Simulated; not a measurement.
# CCl2F2: one candidate structure, part 2 of 4

Aim: relax CCl2F2 from this start, SrFe2As2 type (Fmmm, No. 69), and see where it ends.

DFT PBE, scalar-relativistic, plane waves, PAW.

**3. A loose first relaxation (candidate A)**

File input.yaml:

```yaml
crystal:
  lattice:
    - [0.0, 2.8289310285, 6.2359411276]
    - [2.79809744, 0.0, 6.2359411276]
    - [2.79809744, 2.8289310285, 0.0]
  atoms:
    - { symbol: C, position: [0.0, 0.0, 0.0], spin: 1.55 }
    - { symbol: Cl, position: [0.75, 0.75, 0.75], spin: -0.36 }
    - { symbol: Cl, position: [0.25, 0.25, 0.25], spin: -0.36 }
    - { symbol: F, position: [0.3612, 0.3612, 0.6388], spin: -0.4 }
    - { symbol: F, position: [0.6388, 0.6388, 0.3612], spin: -0.4 }
basis:
  ecutwfc: 420
kpoints:
  mp_grid: { grid: [4, 4, 4] }
hamiltonian:
  xc: pbe
scf:
  occupations: { method: gaussian, width: 0.1 }
  lower_state_search: "off"
output:
  forces: true
  stress: true
  eigenvalues: true
  populations: true
magnetization:
  spin_polarized: true
relax:
  adjacent_minimum: "off"
  f_tol: 0.04
  max_steps: 70
  cell: { stress_tol: 0.4 }
```

The run is started by

```sh
$ dft run input.yaml --threads 1 --pin off --max-ram 2560MiB --backend cpu --events-out ev --progress --plain --runs-dir out
```

The program printed:

```text
Warning: RAYON_NUM_THREADS=1 ignored (pool sized by the plan → 1); use --threads N
Engine: dft, aarch64-unknown-linux-gnu
Pseudopotentials: kind: paw
Pseudopotential: C, paw, valence charge 4, recommended cutoff 420 eV (normal), C.paw
Pseudopotential: Cl, paw, valence charge 7, recommended cutoff 420 eV (normal), Cl.paw
Pseudopotential: F, paw, valence charge 7, recommended cutoff 420 eV (normal), F.paw
Functional definition: PBE
  parameter kappa = 0.804
  parameter beta = 0.06672455060314922
  exchange = pbe_x(kappa = kappa, mu = beta*pi^2/3)
  correlation = pbe_c(beta = beta)
Crystal: 5 atoms, lattice volume = 98.723 Å³
Basis set: ecut = 420 eV, 1941 PW (Γ), exchange–correlation on 96×96×54 points (8 copies of the dense FFT grid, shifted against one another)
Bands: 23, of which v1, the nominal top of the filled ones, is band 16 counted from 1 (15 counted from 0)
Symmetry: 8 space group operations
Space group: Fmmm (ITA 69), of the structure as read, at distance tolerance 4.6e-5 Å
Magnetic group: BNS 69.521 (UNI 619), of the structure as read, at distance tolerance 4.6e-5 Å
k-points: 18 of 64
Non-local potential: C, projectors of the file, l = 0: 2, l = 1: 2, l = 2: 1
Non-local potential: Cl, projectors of the file, l = 0: 2, l = 1: 2, l = 2: 2
Non-local potential: F, projectors of the file, l = 0: 2, l = 1: 2, l = 2: 1
PAW form: soft (Blöchl's): semilocal exchange-correlation on the pseudo side does not see the compensation charge
PAW one-centre angular grid: C, 110 points (default); XC on 64 Gauss nodes
PAW one-centre angular grid: Cl, 110 points (default); XC on 64 Gauss nodes
PAW one-centre angular grid: F, 110 points (default); XC on 64 Gauss nodes
Starting moments: Σ|m| = 3.07 μB on 5 of 5 sites
Initial wavefunctions: pseudopotential atomic-orbital guess
Functional: x = pbe(κ = 0.804, μ = 0.2195149727645171), c = pbe(β = 0.06672455060314922)
SCF iter   1: F=—  HF=-4012.730517 eV  |F-HF|=—  |Δ(HF+E_count)|=         —  Δρ=7.06e-2 (↑7.06e-2 ↓2.24e-2)  dr2=1.87e1  dr2_m=9.40e-1  M=1.256 μB ∫|m|=4.297 μB  β_m=0.30  ethr=3.10e-3  ⟨swp⟩=6.5  Hψ=3880  notcnv=0
preconditioner: auto → Kerker (q_TF=auto, 2.261 Å⁻¹)  [metal: Δε(μ)=0.008 eV  Ē_g=11.192 eV  σ=0.100 eV  W_gap=0.04  n_scr=24 (ndim 8)  ℏωp=21.1 eV  f_vac=0.086  D(μ)=6.62/eV (n_scr^D=62)]
spin=Collinear: Kerker preconditioning applied to the charge; magnetization (m = ρ↑ − ρ↓) channel mixes plain (no charge-response kernel on spin).
SCF iter   2: F=—  HF=-4011.599245 eV  |F-HF|=—  |Δ(HF+E_count)|=    1.13e0  Δρ=5.80e-2 (↑5.80e-2 ↓1.46e-2)  dr2=8.50e0  dr2_m=6.59e-1  M=-0.498 μB ∫|m|=1.697 μB  β_m=0.30  ethr=3.10e-3  ⟨swp⟩=2.3  Hψ=1751  notcnv=0  defer=64
SCF iter   3: F=—  HF=-4011.357559 eV  |F-HF|=—  |Δ(HF+E_count)|=   2.42e-1  Δρ=2.26e-2 (↑2.26e-2 ↓1.25e-2)  dr2=2.07e0  dr2_m=1.46e-1  M=0.869 μB ∫|m|=3.119 μB  β_m=0.30  ethr=3.10e-3  ⟨swp⟩=2.1  Hψ=1270  notcnv=0  defer=43
SCF iter   4: F=—  HF=-4011.341433 eV  |F-HF|=—  |Δ(HF+E_count)|=   1.61e-2  Δρ=2.40e-2 (↑2.40e-2 ↓5.38e-3)  dr2=1.60e0  dr2_m=1.02e-1  M=0.109 μB ∫|m|=2.129 μB  β_m=0.30  ethr=3.10e-3  ⟨swp⟩=1.1  Hψ=976  notcnv=0  defer=46
SCF iter   5: F=—  HF=-4011.581880 eV  |F-HF|=—  |Δ(HF+E_count)|=   2.40e-1  Δρ=5.52e-2 (↑5.52e-2 ↓1.33e-2)  dr2=9.05e0  dr2_m=6.01e-1  M=1.124 μB ∫|m|=3.893 μB  β_m=1.00  ethr=3.10e-3  ⟨swp⟩=2.0  Hψ=1230  notcnv=0  defer=48
SCF iter   6: F=—  HF=-4011.320336 eV  |F-HF|=—  |Δ(HF+E_count)|=   2.62e-1  Δρ=2.44e-2 (↑2.44e-2 ↓1.33e-2)  dr2=3.91e0  dr2_m=5.54e-2  M=0.987 μB ∫|m|=3.565 μB  β_m=0.30  ethr=3.10e-3  ⟨swp⟩=1.6  Hψ=1074  notcnv=0  defer=54
SCF iter   7: F=—  HF=-4011.265677 eV  |F-HF|=—  |Δ(HF+E_count)|=   5.47e-2  Δρ=1.46e-2 (↑1.46e-2 ↓1.13e-2)  dr2=1.84e0  dr2_m=1.29e-2  M=0.815 μB ∫|m|=3.325 μB  β_m=0.30  ethr=3.10e-3  ⟨swp⟩=1.0  Hψ=998  notcnv=0  defer=54
Mixer restart at iter 7: flushing history
spin-set hold released at iteration 7 (site moments contracting): the magnetisation degrees of freedom join the quasi-Newton model from the next iteration; the mixer history was flushed
SCF iter   8: F=—  HF=-4011.431754 eV  |F-HF|=—  |Δ(HF+E_count)|=   1.66e-1  Δρ=5.72e-2 (↑5.72e-2 ↓1.48e-2)  dr2=7.96e0  dr2_m=8.22e-1  M=-0.494 μB ∫|m|=1.759 μB  β_m=0.14  ethr=3.10e-3  ⟨swp⟩=1.9  Hψ=937  notcnv=0  defer=55  recentre
SCF iter   9: F=—  HF=-4011.231139 eV  |F-HF|=—  |Δ(HF+E_count)|=   2.01e-1  Δρ=7.72e-3 (↑5.32e-3 ↓7.72e-3)  dr2=1.07e-1  dr2_m=3.26e-2  M=0.559 μB ∫|m|=2.855 μB  β_m=0.13  ethr=3.10e-3  ⟨swp⟩=1.6  Hψ=1094  notcnv=0  defer=39
SCF iter  10: F=—  HF=-4011.245318 eV  |F-HF|=—  |Δ(HF+E_count)|=   1.42e-2  Δρ=9.65e-3 (↑9.65e-3 ↓6.07e-3)  dr2=2.30e-2  dr2_m=5.33e-2  M=0.482 μB ∫|m|=2.644 μB  β_m=0.32  ethr=3.35e-4  ⟨swp⟩=1.0  Hψ=815  notcnv=0  defer=39
SCF iter  11: F=—  HF=-4011.275031 eV  |F-HF|=—  |Δ(HF+E_count)|=   2.97e-2  Δρ=1.13e-2 (↑1.13e-2 ↓4.87e-3)  dr2=1.03e-1  dr2_m=4.30e-2  M=0.644 μB ∫|m|=2.485 μB  β_m=0.40  ethr=7.19e-5  ⟨swp⟩=2.3  Hψ=1288  notcnv=0  defer=39
SCF iter  12: F=—  HF=-4011.295989 eV  |F-HF|=—  |Δ(HF+E_count)|=   2.10e-2  Δρ=3.56e-3 (↑3.56e-3 ↓2.66e-3)  dr2=2.16e-2  dr2_m=5.77e-3  M=0.832 μB ∫|m|=2.371 μB  β_m=0.64  ethr=7.19e-5  ⟨swp⟩=2.1  Hψ=1545  notcnv=0  defer=42
SCF iter  13: F=—  HF=-4011.304441 eV  |F-HF|=—  |Δ(HF+E_count)|=   8.45e-3  Δρ=3.33e-3 (↑3.33e-3 ↓1.17e-3)  dr2=7.56e-3  dr2_m=3.31e-3  M=0.928 μB ∫|m|=2.137 μB  β_m=0.77  ethr=6.74e-5  ⟨swp⟩=1.6  Hψ=1158  notcnv=0  defer=42
SCF iter  14: F=—  HF=-4011.307196 eV  |F-HF|=—  |Δ(HF+E_count)|=   2.76e-3  Δρ=2.32e-3 (↑2.32e-3 ↓7.16e-4)  dr2=4.62e-3  dr2_m=1.39e-3  M=1.003 μB ∫|m|=2.029 μB  β_m=0.89  ethr=2.36e-5  ⟨swp⟩=2.0  Hψ=1292  notcnv=0  defer=47
SCF iter  15: F=—  HF=-4011.309706 eV  |F-HF|=—  |Δ(HF+E_count)|=   2.51e-3  Δρ=2.08e-3 (↑2.08e-3 ↓4.40e-4)  dr2=3.63e-3  dr2_m=9.92e-4  M=1.106 μB ∫|m|=1.960 μB  β_m=0.94  ethr=1.44e-5  ⟨swp⟩=2.1  Hψ=1299  notcnv=0  defer=47
SCF iter  16: F=—  HF=-4011.310703 eV  |F-HF|=—  |Δ(HF+E_count)|=   9.97e-4  Δρ=1.45e-3 (↑1.45e-3 ↓3.21e-4)  dr2=1.38e-3  dr2_m=4.84e-4  M=1.095 μB ∫|m|=1.953 μB  β_m=0.21  ethr=1.13e-5  ⟨swp⟩=2.0  Hψ=884  notcnv=0  defer=47
SCF iter  17: F=—  HF=-4011.311285 eV  |F-HF|=—  |Δ(HF+E_count)|=   5.82e-4  Δρ=9.69e-4 (↑9.69e-4 ↓3.49e-4)  dr2=6.55e-4  dr2_m=2.45e-4  M=1.102 μB ∫|m|=1.939 μB  β_m=0.86  ethr=4.33e-6  ⟨swp⟩=2.0  Hψ=920  notcnv=0  defer=47
SCF iter  18: F=—  HF=-4011.311719 eV  |F-HF|=—  |Δ(HF+E_count)|=   4.35e-4  Δρ=4.74e-4 (↑4.74e-4 ↓1.69e-4)  dr2=1.07e-4  dr2_m=5.62e-5  M=1.152 μB ∫|m|=1.886 μB  β_m=0.93  ethr=2.05e-6  ⟨swp⟩=2.5  Hψ=1348  notcnv=0  defer=47
SCF iter  19: F=—  HF=-4011.311879 eV  |F-HF|=—  |Δ(HF+E_count)|=   1.60e-4  Δρ=1.64e-4 (↑1.64e-4 ↓6.23e-5)  dr2=8.10e-5  dr2_m=5.70e-6  M=1.136 μB ∫|m|=1.898 μB  β_m=0.96  ethr=3.34e-7  ⟨swp⟩=2.1  Hψ=1310  notcnv=0  defer=53
SCF iter  20: F=—  HF=-4011.311874 eV  |F-HF|=—  |Δ(HF+E_count)|=   5.47e-6  Δρ=1.05e-4 (↑1.05e-4 ↓3.47e-5)  dr2=1.63e-5  dr2_m=1.76e-6  M=1.136 μB ∫|m|=1.902 μB  β_m=0.97  ethr=2.53e-7  ⟨swp⟩=1.0  Hψ=784  notcnv=0  defer=53
SCF iter  21: F=—  HF=-4011.311875 eV  |F-HF|=—  |Δ(HF+E_count)|=   1.75e-6  Δρ=6.83e-5 (↑6.83e-5 ↓2.29e-5)  dr2=1.06e-5  dr2_m=9.09e-7  M=1.137 μB ∫|m|=1.901 μB  β_m=0.99  ethr=5.09e-8  ⟨swp⟩=1.7  Hψ=883  notcnv=0  defer=53
SCF iter  22: F=—  HF=-4011.311877 eV  |F-HF|=—  |Δ(HF+E_count)|=   1.55e-6  Δρ=1.70e-5 (↑1.70e-5 ↓7.48e-6)  dr2=6.55e-7  dr2_m=7.82e-8  M=1.138 μB ∫|m|=1.901 μB  β_m=0.99  ethr=3.32e-8  ⟨swp⟩=2.0  Hψ=923  notcnv=0  defer=53
iter 23 did not close the SCF: its close was put off for a magnetic moment that had not settled (scf_convergence_deferred on its scf_iter line)
SCF iter  23: F=-4011.311877 eV  HF=-4011.311877 eV  |F-HF|=3.86e-8  |Δ(HF+E_count)|=   4.27e-9  Δρ=6.08e-6 (↑6.08e-6 ↓2.80e-6)  dr2=6.05e-8  dr2_m=6.57e-9  M=1.138 μB ∫|m|=1.902 μB  β_m=0.99  ethr=3.13e-10  ⟨swp⟩=6.8  Hψ=3568  notcnv=0
iter 24 did not close the SCF: its close was put off until two iterations running show no level that it waits for move by more than its bar (scf_convergence_deferred on its scf_iter line)
SCF iter  24: F=-4011.311877 eV  HF=-4011.311877 eV  |F-HF|=6.14e-9  |Δ(HF+E_count)|=   1.22e-8  Δρ=1.68e-6 (↑1.68e-6 ↓1.20e-6)  dr2=8.07e-9  dr2_m=1.26e-9  M=1.138 μB ∫|m|=1.902 μB  β_m=1.00  ethr=1.89e-10  ⟨swp⟩=1.9  Hψ=2466  notcnv=0
SCF iter  25: F=-4011.311877 eV  HF=-4011.311877 eV  |F-HF|=1.22e-9  |Δ(HF+E_count)|=   1.38e-9  Δρ=9.57e-7 (↑9.57e-7 ↓5.73e-7)  dr2=1.72e-9  dr2_m=3.81e-10  M=1.138 μB ∫|m|=1.902 μB  ethr=2.52e-11  ⟨swp⟩=2.0  Hψ=1989  notcnv=0
SCF 1 converged in 25 iterations: F = -4011.311877 eV  dr2 = 1.72e-9
relax step   1: F+E_penalty+E_count = -4011.31187684 eV  Δ(F+E_penalty+E_count) = +0.000e0 eV  max|allowed force component| = 1.375e0 eV/Å  Δτ_max = 0.0000 Å  P = +1.231 GPa  Ω = 98.723 Å³  (25 SCF iters, dr2 threshold 1.00e-7 eV, accepted)
[... from here on, the SCF cycles and remarks between the steps are left out, and one step in 2 is shown ...]
relax step   2: F+E_penalty+E_count = -4011.83185953 eV  Δ(F+E_penalty+E_count) = -5.200e-1 eV  max|allowed force component| = 1.149e0 eV/Å  Δτ_max = 0.1948 Å  P = -0.980 GPa  Ω = 96.151 Å³  energy of the carried Pulay correction = +4.678e-3 eV  (17 SCF iters, dr2 threshold 5.00e-7 eV, accepted)
relax step   4: F+E_penalty+E_count = -4012.97685049 eV  Δ(F+E_penalty+E_count) = -6.016e-1 eV  max|allowed force component| = 7.770e-1 eV/Å  Δτ_max = 0.1951 Å  P = -2.791 GPa  Ω = 88.450 Å³  energy of the carried Pulay correction = +1.946e-2 eV  (15 SCF iters, dr2 threshold 5.00e-7 eV, accepted)
relax step   6: F+E_penalty+E_count = -4013.75266729 eV  Δ(F+E_penalty+E_count) = -2.574e-1 eV  max|allowed force component| = 1.425e0 eV/Å  Δτ_max = 0.1242 Å  P = +4.790 GPa  Ω = 82.220 Å³  energy of the carried Pulay correction = +3.234e-2 eV  (17 SCF iters, dr2 threshold 5.00e-7 eV, accepted)
relax step   8: F+E_penalty+E_count = -4014.25949003 eV  Δ(F+E_penalty+E_count) = -1.429e-1 eV  max|allowed force component| = 3.182e-1 eV/Å  Δτ_max = 0.0227 Å  P = +1.359 GPa  Ω = 88.248 Å³  energy of the carried Pulay correction = +1.986e-2 eV  (15 SCF iters, dr2 threshold 5.00e-7 eV, accepted)
relax step  10: F+E_penalty+E_count = -4014.33970667 eV  Δ(F+E_penalty+E_count) = -1.104e-2 eV  max|allowed force component| = 8.164e-2 eV/Å  Δτ_max = 0.0270 Å  P = -0.496 GPa  Ω = 91.519 Å³  energy of the carried Pulay correction = +1.343e-2 eV  (14 SCF iters, dr2 threshold 5.00e-7 eV, accepted)
relax step  12: F+E_penalty+E_count = -4014.36059529 eV  Δ(F+E_penalty+E_count) = -1.475e-2 eV  max|allowed force component| = 5.123e-2 eV/Å  Δτ_max = 0.0189 Å  P = +0.297 GPa  Ω = 91.544 Å³  energy of the carried Pulay correction = +1.338e-2 eV  (13 SCF iters, dr2 threshold 5.00e-7 eV, accepted)
relax step  14: F+E_penalty+E_count = -4014.36197661 eV  Δ(F+E_penalty+E_count) = -9.905e-4 eV  max|allowed force component| = 2.269e-3 eV/Å  Δτ_max = 0.0339 Å  P = +0.036 GPa  Ω = 93.359 Å³  energy of the carried Pulay correction = +9.901e-3 eV  (13 SCF iters, dr2 threshold 2.42e-7 eV, accepted)
relax step  16: F+E_penalty+E_count = -4014.52129860 eV  Δ(F+E_penalty+E_count) = -4.570e-2 eV  max|allowed force component| = 9.272e-3 eV/Å  Δτ_max = 0.0025 Å  P = +0.772 GPa  Ω = 97.738 Å³  energy of the carried Pulay correction = -9.389e-3 eV  (13 SCF iters, dr2 threshold 5.00e-7 eV, accepted)
relax step  18: F+E_penalty+E_count = -4014.54249174 eV  Δ(F+E_penalty+E_count) = -2.852e-3 eV  max|allowed force component| = 6.252e-2 eV/Å  Δτ_max = 0.0367 Å  P = +0.012 GPa  Ω = 102.344 Å³  energy of the carried Pulay correction = -1.877e-2 eV  (15 SCF iters, dr2 threshold 1.76e-7 eV, accepted)
relax step  20: F+E_penalty+E_count = -4014.54477631 eV  Δ(F+E_penalty+E_count) = -8.221e-4 eV  max|allowed force component| = 1.483e-2 eV/Å  Δτ_max = 0.0041 Å  P = +0.073 GPa  Ω = 102.397 Å³  energy of the carried Pulay correction = -1.874e-2 eV  (12 SCF iters, dr2 threshold 5.00e-7 eV, accepted)
relax step  22: F+E_penalty+E_count = -4014.60141350 eV  Δ(F+E_penalty+E_count) = -9.421e-3 eV  max|allowed force component| = 1.390e-2 eV/Å  Δτ_max = 0.0073 Å  P = +0.355 GPa  Ω = 106.391 Å³  energy of the carried Pulay correction = -8.867e-3 eV  (14 SCF iters, dr2 threshold 5.00e-7 eV, accepted)
relax step  24: F+E_penalty+E_count = -4014.62204532 eV  Δ(F+E_penalty+E_count) = -2.664e-2 eV  max|allowed force component| = 7.756e-3 eV/Å  Δτ_max = 0.0000 Å  P = +0.194 GPa  Ω = 110.504 Å³  stress off target by 3.55e-1 GPa  SCF on the basis re-selected at this cell (its energy is not comparable with the rows above)  (11 SCF iters)
[... 1 line left out ...]
SCF converged after 11 iterations
Magnetization: 0.1894 μB (16.0947 up, 15.9053 down)
Absolute magnetization: 1.4188 μB (∫|ρ↑−ρ↓|, with the PAW one-centre terms)
Spin contamination: 0.3159 ħ² per cell (⟨S²⟩ above its minimum at these occupations)
Per-site moments (μB) at R_I (Å): [(0.6118957788525177, 0.9790129450654776), (-0.024936722093382217, 0.8600369667637316), (-0.024936722093382213, 0.8600369667637316), (-0.26113301578396686, 0.9355271506602485), (-0.2611330157839668, 0.9355271506602485)]
Free energy (F): -4014.622045 eV
Harris-Foulkes:  -4014.622045 eV  (|F-HF|=1.31e-9)
Internal energy: -4014.580397 eV  (E = F + TS)
E sigma→0 (E₀):  -4014.601221 eV
Entropy (-TS):   -0.041649 eV (-8.330 meV/atom)
Fermi energy:    -0.678177 eV
--- Per-component energies (eV) ---
  E_band       = -228.073222
  E_kinetic    = 791.716537
  E_local      = -2148.152691  (includes V_loc(G=0)·N_el)
  E_nonlocal   = 234.852392
  E_hartree    = 756.191515
  E_xc         = -411.864130
  E_vxc        = -494.337225  (∫ρ·V_xc dr)
  E_paw        = -1812.332682  (= ΣΔE_a)
  E_vpaw       = -124.540490  (= ΣTr[D̂ρ^β])
  E_aug_tail   = 0.004206  (compensation charges beyond the density's cutoff)
  E_ewald      = -1424.995544
  E_smearing   = -0.041649  (= −TS)
  E_closure    = 0.000000  (closes the sum)
  Σ components = -4014.622045   (vs F -4014.622045, Δ=0.00e0)
--- Forces (eV/Å), atoms counted from 1 ---
  atom   1  C      0.00000000     0.00000000     0.00000000
  atom   2  Cl     0.00000000    -0.00000000     0.00000000
  atom   3  Cl    -0.00000000     0.00000000    -0.00000000
  atom   4  F      0.00000000    -0.00000000     0.00775556
  atom   5  F     -0.00000000     0.00000000    -0.00775556
  max |Σ_I F_I| component: 8.67e-19 eV/Å
--- Stress (GPa, compression-positive) ---
        0.049497       0.000000       0.000000
        0.000000       0.355412       0.000000
        0.000000       0.000000       0.175607
  P = ⅓ Tr σ = 0.1935 GPa (1.935 kbar)
--- Band table (eV; the first three rows and the last of 36) ---
  k-point 0 ↑: bands = ["-20.7917", "-20.2608", "-18.4630", "-12.0591", "-9.2362", "-9.1938", "-4.9846", "-4.0126", "-3.4234", "-2.4965", "-2.0246", "-1.9901", "-1.4675", "-1.0955", "-0.8284", "-0.5133", "-0.4873", "-0.3312", "1.7290", "5.7727", "6.8800", "7.0594", "7.6370"]
  k-point 1 ↑: bands = ["-20.7736", "-20.2532", "-17.9632", "-14.1833", "-9.3905", "-6.3068", "-4.5525", "-3.9159", "-3.2118", "-2.5899", "-2.2043", "-2.0686", "-1.9901", "-1.5414", "-1.3950", "-0.7234", "-0.6855", "0.2966", "1.3078", "3.2559", "7.1191", "8.5811", "9.1051"]
  k-point 2 ↑: bands = ["-20.7556", "-20.2453", "-16.4952", "-16.4950", "-9.5347", "-3.5002", "-3.3934", "-3.3268", "-3.2810", "-2.8985", "-2.7735", "-1.9824", "-1.7489", "-1.7241", "-1.6652", "-1.5011", "-0.9728", "-0.6801", "0.8259", "0.8447", "9.1311", "9.4970", "10.4762"]
  k-point 17 ↓: bands = ["-21.2430", "-20.7333", "-18.4930", "-12.1067", "-9.2029", "-8.0641", "-5.0856", "-4.0504", "-3.5569", "-2.8925", "-2.3271", "-2.2242", "-1.7467", "-1.5117", "-1.1741", "-0.5440", "0.2456", "1.5449", "2.1153", "6.0416", "6.8578", "7.0210", "8.2885"]
--- Relaxed structure (21 steps of the walk, 21 accepted, 3 SCFs on fresh bases) ---
  F+E_penalty+E_count = -4014.62204532 eV   max|allowed force component| = 7.756e-3 eV/Å   (the final SCF, on the basis selected at the relaxed cell)
  cell:  # Å, volume = 110.5041 Å³
    - [-5.127364539360113e-32, 3.493516521490184, 7.585642142755103]
    - [2.0849381012454105, -3.757359048433125e-32, 7.585642142755103]
    - [2.0849381012454105, 3.493516521490184, -6.410496882883702e-33]
  atoms:
    - { symbol: C, position: [1.9984554061363232e-33, -2.3999519687998323e-33, -6.634123859234401e-34] }
    - { symbol: Cl, position: [0.7500000000000002, 0.75, 0.7499999999999999] }
    - { symbol: Cl, position: [0.25, 0.24999999999999997, 0.25] }
    - { symbol: F, position: [0.42525535198667164, 0.4252553519866713, 0.5747446480133285] }
    - { symbol: F, position: [0.5747446480133289, 0.5747446480133285, 0.4252553519866713] }
--- Löwdin populations: 5 sites ---
  site symbol       q [e]    m [muB]
     0      C      3.5318     0.8001
     1     Cl      6.7936    -0.0360
     2     Cl      6.7936    -0.0360
     3      F      7.3438    -0.2754
     4      F      7.3438    -0.2754
  spilling = 0.006043 (of n_electrons = 32.000000)
```

Wall time 3.6 min (1 thread of Arm Neoverse V2, shared host); peak memory 0.46 GiB.

Relaxation path:

```csv
step,energy from step 1 (eV/cell),largest force component (eV/Å),pressure (GPa),volume (Å³)
1,0.0000,1.3750,1.23,98.72
2,-0.5200,1.1492,-0.98,96.15
3,-1.0633,0.9400,-2.52,92.84
4,-1.6650,0.7770,-2.79,88.45
5,-2.1834,0.1860,0.71,83.44
6,-2.4408,1.4246,4.79,82.22
7,-2.8047,0.4556,3.00,84.82
8,-2.9476,0.3182,1.36,88.25
9,-3.0168,0.0595,-0.35,91.66
10,-3.0278,0.0816,-0.50,91.52
11,-3.0340,0.0326,1.72,89.65
12,-3.0487,0.0512,0.30,91.54
13,-3.0491,0.0623,-0.04,92.68
14,-3.0501,0.0023,0.04,93.36
15,-3.1637,0.0124,1.55,93.36
16,-3.2094,0.0093,0.77,97.74
17,-3.2278,0.0531,0.01,103.21
18,-3.2306,0.0625,0.01,102.34
19,-3.2321,0.0064,-0.11,102.52
20,-3.2329,0.0148,0.07,102.40
21,-3.2801,0.0142,0.79,102.40
22,-3.2895,0.0139,0.36,106.39
23,-3.2835,0.0037,0.06,110.50
24,-3.3102,0.0078,0.19,110.50
```

Step 1 is the start. Steps 15, 21, 24 each repeat the geometry before them on a plane-wave basis chosen anew, so the energy can jump there without any move. The walk judges its steps with a correction for the finite basis (Pulay term) that this column leaves out, so accepted steps can climb here and lower ones be refused.

Lengths and angles in the start's conventional setting:

|  | before | after | change |
| --- | --- | --- | --- |
| a (Å) | 5.596 | 4.170 | -25.5 % |
| b (Å) | 5.658 | 6.987 | +23.5 % |
| c (Å) | 12.472 | 15.171 | +21.6 % |
| volume (Å³/atom) | 19.74 | 22.10 | +11.9 % |
| shortest distance (Å) | 2.425 | 2.085 | -14.0 % |
| space group (0.01 Å) | Fmmm | Fmmm | same |

The end holds layers, chains or molecules that no bond joins, and this functional has no dispersion term, so the space between them comes out too large.

The run keeps the 8 symmetry operations of the start, so it could not have lowered the symmetry.

By site:

```
atom  moment in the atom's sphere (μB)  Löwdin electrons
  C1                              0.61              3.53
 Cl2                             -0.02              6.79
 Cl3                             -0.02              6.79
  F4                             -0.26              7.34
  F5                             -0.26              7.34
```

The Löwdin counts miss 0.19 of the 32 electrons, which the atomic orbitals do not span, so they are no charges.

(Continued in part 3 of 4.)
